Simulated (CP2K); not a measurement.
# GFN1-xTB run of C3H7NOSi (SMILES COC1=N[SiH]1C)

Aim: the energy change on altering one bond length of C3H7NOSi at GFN1-xTB, from 2 runs. 

The results are computed with CP2K 2026.2.

## 1. The molecule

C3H7NOSi: 13 atoms, total charge 0, spin state singlet. SMILES: `COC1=N[SiH]1C`. The shape comes from a force field and isn't a relaxed structure. This is one conformer, not always the lowest.

Bond lengths: C1–O2 1.395 Å, O2–C3 1.328 Å, C3–N4 1.210 Å, C3–Si5 1.727 Å, N4–Si5 1.892 Å, Si5–C6 1.840 Å, C1–H7 1.048 Å, C1–H8 1.106 Å, C1–H9 1.120 Å, Si5–H10 1.524 Å, C6–H11 1.075 Å, C6–H12 1.079 Å, C6–H13 1.135 Å. Some angles: C1–O2–C3 114.9°, O2–C3–N4 138.2°, O2–C3–Si5 143.8°, N4–C3–Si5 78.0°, C3–N4–Si5 63.2°, C3–Si5–N4 38.7°, C3–Si5–C6 120.1°, N4–Si5–C6 101.2°, O2–C1–H7 111.4°, O2–C1–H8 109.3°.

## 2. Energy and gradient at GFN1-xTB

molecule.pdb reads:

```
HETATM    1 C    MOL A   1      -1.413  -2.177   0.758  1.00  0.00           C
HETATM    2 O    MOL A   1      -0.108  -1.756   0.500  1.00  0.00           O
HETATM    3 C    MOL A   1       0.050  -0.440   0.419  1.00  0.00           C
HETATM    4 N    MOL A   1      -0.626   0.558   0.528  1.00  0.00           N
HETATM    5 Si   MOL A   1       1.218   0.811   0.188  1.00  0.00          SI
HETATM    6 C    MOL A   1       1.163   1.858  -1.324  1.00  0.00           C
HETATM    7 H    MOL A   1      -1.477  -3.222   0.793  1.00  0.00           H
HETATM    8 H    MOL A   1      -1.766  -1.718   1.700  1.00  0.00           H
HETATM    9 H    MOL A   1      -2.105  -1.776  -0.026  1.00  0.00           H
HETATM   10 H    MOL A   1       1.661   1.597   1.416  1.00  0.00           H
HETATM   11 H    MOL A   1       2.131   2.287  -1.512  1.00  0.00           H
HETATM   12 H    MOL A   1       0.898   1.254  -2.178  1.00  0.00           H
HETATM   13 H    MOL A   1       0.394   2.689  -1.248  1.00  0.00           H
END
```

molecule.inp reads:

```
&GLOBAL
  PROJECT_NAME molecule
  RUN_TYPE ENERGY_FORCE
  PRINT_LEVEL MEDIUM
&END GLOBAL

&FORCE_EVAL
  METHOD QUICKSTEP
  &DFT
    # Quickstep
    &QS
      METHOD XTB
      EPS_DEFAULT 1.0E-10
      &XTB
        GFN_TYPE TBLITE
        &TBLITE
          METHOD GFN1
        &END TBLITE
        CHECK_ATOMIC_CHARGES F
      &END XTB
    &END QS
    &POISSON
      PERIODIC NONE
      POISSON_SOLVER ANALYTIC
    &END POISSON
    # self-consistent field
    &SCF
      SCF_GUESS ATOMIC
      EPS_SCF 1.0E-06
      MAX_SCF 150
      ADDED_MOS 8
      &DIAGONALIZATION
        ALGORITHM STANDARD
      &END DIAGONALIZATION
      &MIXING
        METHOD DIRECT_P_MIXING
        ALPHA 0.4
      &END MIXING
      &SMEAR ON
        METHOD FERMI_DIRAC
        ELECTRONIC_TEMPERATURE [K] 300
      &END SMEAR
    &END SCF
    # extra output
    &PRINT
      &MOMENTS
        PERIODIC F
        REFERENCE COM
        MAX_MOMENT 1
      &END MOMENTS
      &MO ON
        ENERGIES T
        OCCUPATION_NUMBERS T
        NDIGITS 6
        &EACH
          QS_SCF 0
        &END EACH
        ADD_LAST NUMERIC
      &END MO
      &HIRSHFELD OFF
      &END HIRSHFELD
    &END PRINT
  &END DFT
  &SUBSYS
    &CELL
      ABC 20.2 21.9 19.9
      PERIODIC NONE
    &END CELL
    &TOPOLOGY
      COORD_FILE_NAME molecule.pdb
      COORD_FILE_FORMAT PDB
      CONN_FILE_FORMAT OFF
      &CENTER_COORDINATES
      &END CENTER_COORDINATES
    &END TOPOLOGY
  &END SUBSYS
  &PRINT
    &FORCES ON
    &END FORCES
  &END PRINT
&END FORCE_EVAL
```

Run with:

```sh
$ OMP_NUM_THREADS=1 cp2k.psmp molecule.inp > molecule.out
```

Log:

```text
CP2K| version string:                                       CP2K version 2026.2
[...]
 GLOBAL| Method name                                                        CP2K
[...]
 GLOBAL| Run type                                                   ENERGY_FORCE
[...]
                             - Atoms:                                         13
[...]
                             - Spherical basis functions:                     43
[...]
 Number of electrons:                                                         34
[...]
  *** SCF run converged in    14 steps ***
[...]
  Fermi energy:                                                -0.28988335233645
[...]
 TB_DIPOLE| Moment [Debye]          0.51556019      -0.67052953      -0.71789297
 TB_DIPOLE| Derivative [a.u.]       0.00000000       0.00000000       0.00000000
[...]
 ENERGY| Total FORCE_EVAL ( QS ) energy [hartree]            -19.769314712693387
 FORCES| Atomic forces [hartree/bohr]
 FORCES|   Atom     x               y               z               |f|
 FORCES|      1 -3.26695002E-02  3.94681637E-02 -1.07382862E-03   5.12463198E-02
 FORCES|      2  7.83858995E-03 -6.71044991E-03 -4.05000896E-03   1.10849539E-02
 FORCES|      3  3.17984519E-02 -1.23954154E-01 -5.96880428E-04   1.27969254E-01
 FORCES|      4 -4.31418554E-02  7.78611708E-02  9.64335338E-03   8.95353331E-02
 FORCES|      5  2.13308267E-02  5.14897601E-02  3.25333087E-02   6.45338341E-02
 FORCES|      6 -1.35155446E-02  2.08824292E-02 -4.25576842E-03   2.52360330E-02
 FORCES|      7  2.31909837E-03 -2.92598173E-02  1.23283929E-03   2.93774577E-02
 FORCES|      8  1.40405581E-03 -5.86693377E-03 -5.20511327E-04   6.05501583E-03
 FORCES|      9  7.17419746E-03 -7.02896050E-03  5.22998419E-03   1.13237860E-02
 FORCES|     10 -3.81393299E-03 -1.10041190E-02 -1.61292644E-02   1.98944688E-02
 FORCES|     11  8.08391549E-03  9.92068387E-03 -7.51431041E-03   1.48403005E-02
 FORCES|     12 -2.97118561E-03 -2.07011983E-03 -1.15396190E-02   1.20944676E-02
 FORCES|     13  1.61628832E-02 -1.37276536E-02 -2.95929405E-03   2.14113215E-02
[...]
```

Run time: 0.24 s. Hardware: 1 thread of Arm Neoverse V2, shared host.

## 3. The distorted shape

molecule.pdb reads:

```
HETATM    1 C    MOL A   1      -1.342  -2.269   0.570  1.00  0.00           C
HETATM    2 O    MOL A   1      -0.038  -1.848   0.312  1.00  0.00           O
HETATM    3 C    MOL A   1       0.121  -0.531   0.230  1.00  0.00           C
HETATM    4 N    MOL A   1      -0.555   0.466   0.340  1.00  0.00           N
HETATM    5 Si   MOL A   1       1.289   0.719  -0.001  1.00  0.00          SI
HETATM    6 C    MOL A   1       1.234   1.767  -1.512  1.00  0.00           C
HETATM    7 H    MOL A   1      -1.407  -3.314   0.604  1.00  0.00           H
HETATM    8 H    MOL A   1      -1.766  -1.718   1.700  1.00  0.00           H
HETATM    9 H    MOL A   1      -2.034  -1.867  -0.215  1.00  0.00           H
HETATM   10 H    MOL A   1       1.732   1.505   1.228  1.00  0.00           H
HETATM   11 H    MOL A   1       2.202   2.195  -1.700  1.00  0.00           H
HETATM   12 H    MOL A   1       0.968   1.162  -2.366  1.00  0.00           H
HETATM   13 H    MOL A   1       0.465   2.597  -1.436  1.00  0.00           H
END
```

mol.inp reads:

```
&GLOBAL
   PROJECT_NAME mol
   RUN_TYPE ENERGY_FORCE
   PRINT_LEVEL MEDIUM
&END GLOBAL
&FORCE_EVAL
   METHOD QS
   &DFT
      &QS
         METHOD XTB
         EPS_DEFAULT 1.0E-10
         &XTB
            GFN_TYPE TBLITE
            &TBLITE
               METHOD GFN1
            &END TBLITE
            CHECK_ATOMIC_CHARGES F
         &END XTB
      &END QS
      &POISSON
         PERIODIC NONE
         POISSON_SOLVER ANALYTIC
      &END POISSON
      &SCF
         SCF_GUESS ATOMIC
         EPS_SCF 1.0E-06
         MAX_SCF 150
         ADDED_MOS 8
         &DIAGONALIZATION
            ALGORITHM STANDARD
         &END DIAGONALIZATION
         &MIXING
            METHOD DIRECT_P_MIXING
            ALPHA 0.4
         &END MIXING
         &SMEAR ON
            METHOD FERMI_DIRAC
            ELECTRONIC_TEMPERATURE [K] 300
         &END SMEAR
      &END SCF
      &PRINT
         &MOMENTS
            PERIODIC F
            REFERENCE COM
            MAX_MOMENT 1
         &END MOMENTS
         &MO ON
            ENERGIES T
            OCCUPATION_NUMBERS T
            NDIGITS 6
            &EACH
               QS_SCF 0
            &END EACH
            ADD_LAST NUMERIC
         &END MO
         &HIRSHFELD OFF
         &END HIRSHFELD
      &END PRINT
   &END DFT
   &SUBSYS
      &CELL
         ABC 20.2 21.9 20.1
         PERIODIC NONE
      &END CELL
      &TOPOLOGY
         COORD_FILE_NAME molecule.pdb
         COORD_FILE_FORMAT PDB
         CONN_FILE_FORMAT OFF
         &CENTER_COORDINATES
         &END CENTER_COORDINATES
      &END TOPOLOGY
   &END SUBSYS
   &PRINT
      &FORCES ON
      &END FORCES
   &END PRINT
&END FORCE_EVAL
```

Run with:

```sh
$ OMP_NUM_THREADS=1 cp2k.psmp -i mol.inp > mol.out 2>&1
```

Log:

```text
CP2K| version string:                                       CP2K version 2026.2
[...]
 GLOBAL| Method name                                                        CP2K
[...]
 GLOBAL| Run type                                                   ENERGY_FORCE
[...]
                             - Atoms:                                         13
[...]
                             - Spherical basis functions:                     43
[...]
 Number of electrons:                                                         34
[...]
  *** SCF run converged in    14 steps ***
[...]
  Fermi energy:                                                -0.29091466493459
[...]
 TB_DIPOLE| Moment [Debye]          0.63937748      -0.60411199      -0.83710093
 TB_DIPOLE| Derivative [a.u.]       0.00000000       0.00000000       0.00000000
[...]
 ENERGY| Total FORCE_EVAL ( QS ) energy [hartree]            -19.749682615301229
 FORCES| Atomic forces [hartree/bohr]
 FORCES|   Atom     x               y               z               |f|
 FORCES|      1 -4.53368554E-02  6.51757881E-02  4.59021325E-02   9.17077946E-02
 FORCES|      2 -1.32301585E-03 -7.99753037E-03  1.13983772E-03   8.18596927E-03
 FORCES|      3  3.25395579E-02 -1.24365481E-01 -1.38492869E-03   1.28559378E-01
 FORCES|      4 -4.38887476E-02  7.84546136E-02  1.00022848E-02   9.04510600E-02
 FORCES|      5  2.19223035E-02  5.19614254E-02  3.27559928E-02   6.52191091E-02
 FORCES|      6 -1.37446565E-02  2.01643056E-02 -4.62183860E-03   2.48369924E-02
 FORCES|      7  1.42063900E-03 -2.73732795E-02  5.46357503E-03   2.79493345E-02
 FORCES|      8  2.39201804E-02 -3.43927854E-02 -6.16750112E-02   7.45576671E-02
 FORCES|      9  6.83322194E-03 -5.36961561E-03  1.04371138E-02   1.35815698E-02
 FORCES|     10 -3.81960078E-03 -1.11194266E-02 -1.62629796E-02   2.00677728E-02
 FORCES|     11  8.26059803E-03  1.00594632E-02 -7.61627138E-03   1.50810434E-02
 FORCES|     12 -2.79673671E-03 -1.76785660E-03 -1.12034659E-02   1.16818107E-02
 FORCES|     13  1.60131122E-02 -1.34296204E-02 -2.93644133E-03   2.11044345E-02
[...]
```

It took 0.24 s on 1 thread of Arm Neoverse V2, shared host.

## 4. Outcome

At GFN1-xTB:

```
                                                         quantity         value
                                        first shape: total energy  -19.76931 Eh
           first shape: dipole moment (from atomic charges alone)        1.11 D
                                         first shape: HOMO energy      -9.94 eV
                                         first shape: LUMO energy      -7.01 eV
                                       first shape: HOMO–LUMO gap       2.93 eV
                            first shape: largest force on an atom    6.580 eV/Å
                                    distorted shape: total energy  -19.74968 Eh
       distorted shape: dipole moment (from atomic charges alone)        1.21 D
                                     distorted shape: HOMO energy      -9.97 eV
                                     distorted shape: LUMO energy      -7.04 eV
                                   distorted shape: HOMO–LUMO gap       2.93 eV
                        distorted shape: largest force on an atom    6.611 eV/Å
energy change with the C1–H8 bond stretched from 1.106 to 1.327 Å      0.534 eV
```

**Reading.** With the C1–H8 bond stretched from 1.106 to 1.327 Å the energy rises by 0.53 eV (51.5 kJ/mol). The first shape isn't relaxed at this level, so the change isn't measured from a minimum. The largest force (first shape) is 6.58 eV/Å: the shape isn't a stationary point for this species at this level. Mulliken charges (distorted shape) run from -0.43 on N4 to +0.39 on C3.
